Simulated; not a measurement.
Turn this script for the Python package of the program (0.2.0) into the input file that the command-line program reads.

Script `run_energy.py`:
```python
import warnings

import dft as az
from ase import Atoms
import numpy as np
import pandas as pd

params = {
    "basis": "cc-pVDZ",
}


def main() -> None:
    warnings.simplefilter("ignore", az.DeckWarning)

    atoms = Atoms(["C", "B", "O", "C", "N", "S", "H", "H", "H", "H", "H", "H"], positions=[
        (-0.0453, -1.4275, -0.8648),
        (-0.2719, -0.3449, 0.3138),
        (-0.8964, -0.7897, 1.5584),
        (0.2818, 1.1659, 0.1528),
        (0.0835, 1.9915, 1.1),
        (0.937, 1.7209, -1.387),
        (-0.4525, -2.3741, -0.5641),
        (1.0195, -1.457, -1.1435),
        (-0.657, -1.0148, -1.7212),
        (-1.833, -0.6318, 1.4847),
        (-0.3409, 1.7409, 2.0477),
        (2.252, 1.3653, -0.9428),
    ])
    mol = az.Crystal.molecule_from_ase(atoms)

    model = mol.calculation()
    model = model.basis(gaussian=params["basis"])
    model = model.functional(az.LibraryFunctional("wB97"))
    model = model.forces()
    result = model.run()
    data = result.report

    print(f"E = {data['free_energy_ev']:.6f} eV = {data['free_energy_ev'] / 27.211386246:.7f} Ha")
    print("converged:", data["converged"], " doubts:", data["published_state_doubts"] or "none")

    field = data["mean_field"]
    print("<S^2> =", round(abs(field["state"]["spin_squared"]), 4), " all-electron relativity setting:", field["relativity"])
    print("passes:", field["passes"])
    if "symmetry" in field:
        print("occupied orbitals by irrep:", field["symmetry"]["occupied"])

    symbols = [site.symbol for site in mol.cartesian_sites]
    forces = np.array(data["forces_ev_ang"])
    print("largest force", round(float(np.linalg.norm(forces, axis=1).max()), 4), "eV/A, rms", round(float(np.sqrt((forces ** 2).mean())), 4))

    charges = data["charge_distribution"]
    table = pd.DataFrame({"atom": symbols, "mulliken": charges["mulliken_charges_e"], "lowdin": charges["lowdin_charges_e"]})
    print(table.round(3).to_string())
    print("dipole (e A):", np.round(charges["dipole_moment_e_ang"], 4) + 0.0)


if __name__ == "__main__":
    main()
```

```console
$ python run_energy.py
E = -17219.426931 eV = -632.8022679 Ha
converged: True  doubts: none
<S^2> = 0.0  all-electron relativity setting: none
passes: {'evaluations': 18, 'products': 17}
occupied orbitals by irrep: [{'A': 27}, {'A': 27}]
largest force 3.5042 eV/A, rms 1.1604
   atom  mulliken  lowdin
0     C    -0.101   0.024
1     B     0.069  -0.598
2     O    -0.171   0.355
3     C    -0.161  -0.361
4     N    -0.101   0.190
5     S    -0.056   0.272
6     H     0.040   0.019
7     H     0.050   0.041
8     H     0.058   0.057
9     H     0.142  -0.025
10    H     0.121   0.015
11    H     0.108   0.011
dipole (e A): [-0.2375 -0.2962  0.0735]
```

`input.yaml`:
```yaml
crystal:
  periodic: [false, false, false]
  atoms:
    - { symbol: C, position_ang: [-0.0453, -1.4275, -0.8648] }
    - { symbol: B, position_ang: [-0.2719, -0.3449, 0.3138] }
    - { symbol: O, position_ang: [-0.8964, -0.7897, 1.5584] }
    - { symbol: C, position_ang: [0.2818, 1.1659, 0.1528] }
    - { symbol: "N", position_ang: [0.0835, 1.9915, 1.1] }
    - { symbol: S, position_ang: [0.937, 1.7209, -1.387] }
    - { symbol: H, position_ang: [-0.4525, -2.3741, -0.5641] }
    - { symbol: H, position_ang: [1.0195, -1.457, -1.1435] }
    - { symbol: H, position_ang: [-0.657, -1.0148, -1.7212] }
    - { symbol: H, position_ang: [-1.833, -0.6318, 1.4847] }
    - { symbol: H, position_ang: [-0.3409, 1.7409, 2.0477] }
    - { symbol: H, position_ang: [2.252, 1.3653, -0.9428] }
basis:
  gaussian:
    orbitals: cc-pVDZ
hamiltonian:
  xc:
    name: wB97
output:
  forces: true
```

Total energies depend on the basis set; only differences at equal settings carry meaning. The geometry is a force-field or estimated start, not a minimum of this method, and the basis set is short of its limit. The Löwdin charges here are taken after orthogonalising the functions within each atom; they differ from plain Löwdin charges, and their signs can be unphysical. It ran for 14 s on 1 thread of Arm Neoverse V1 (shared host), peak memory 0.37 GiB.

(Lines on the test bed's own set-up are left out of the output.)
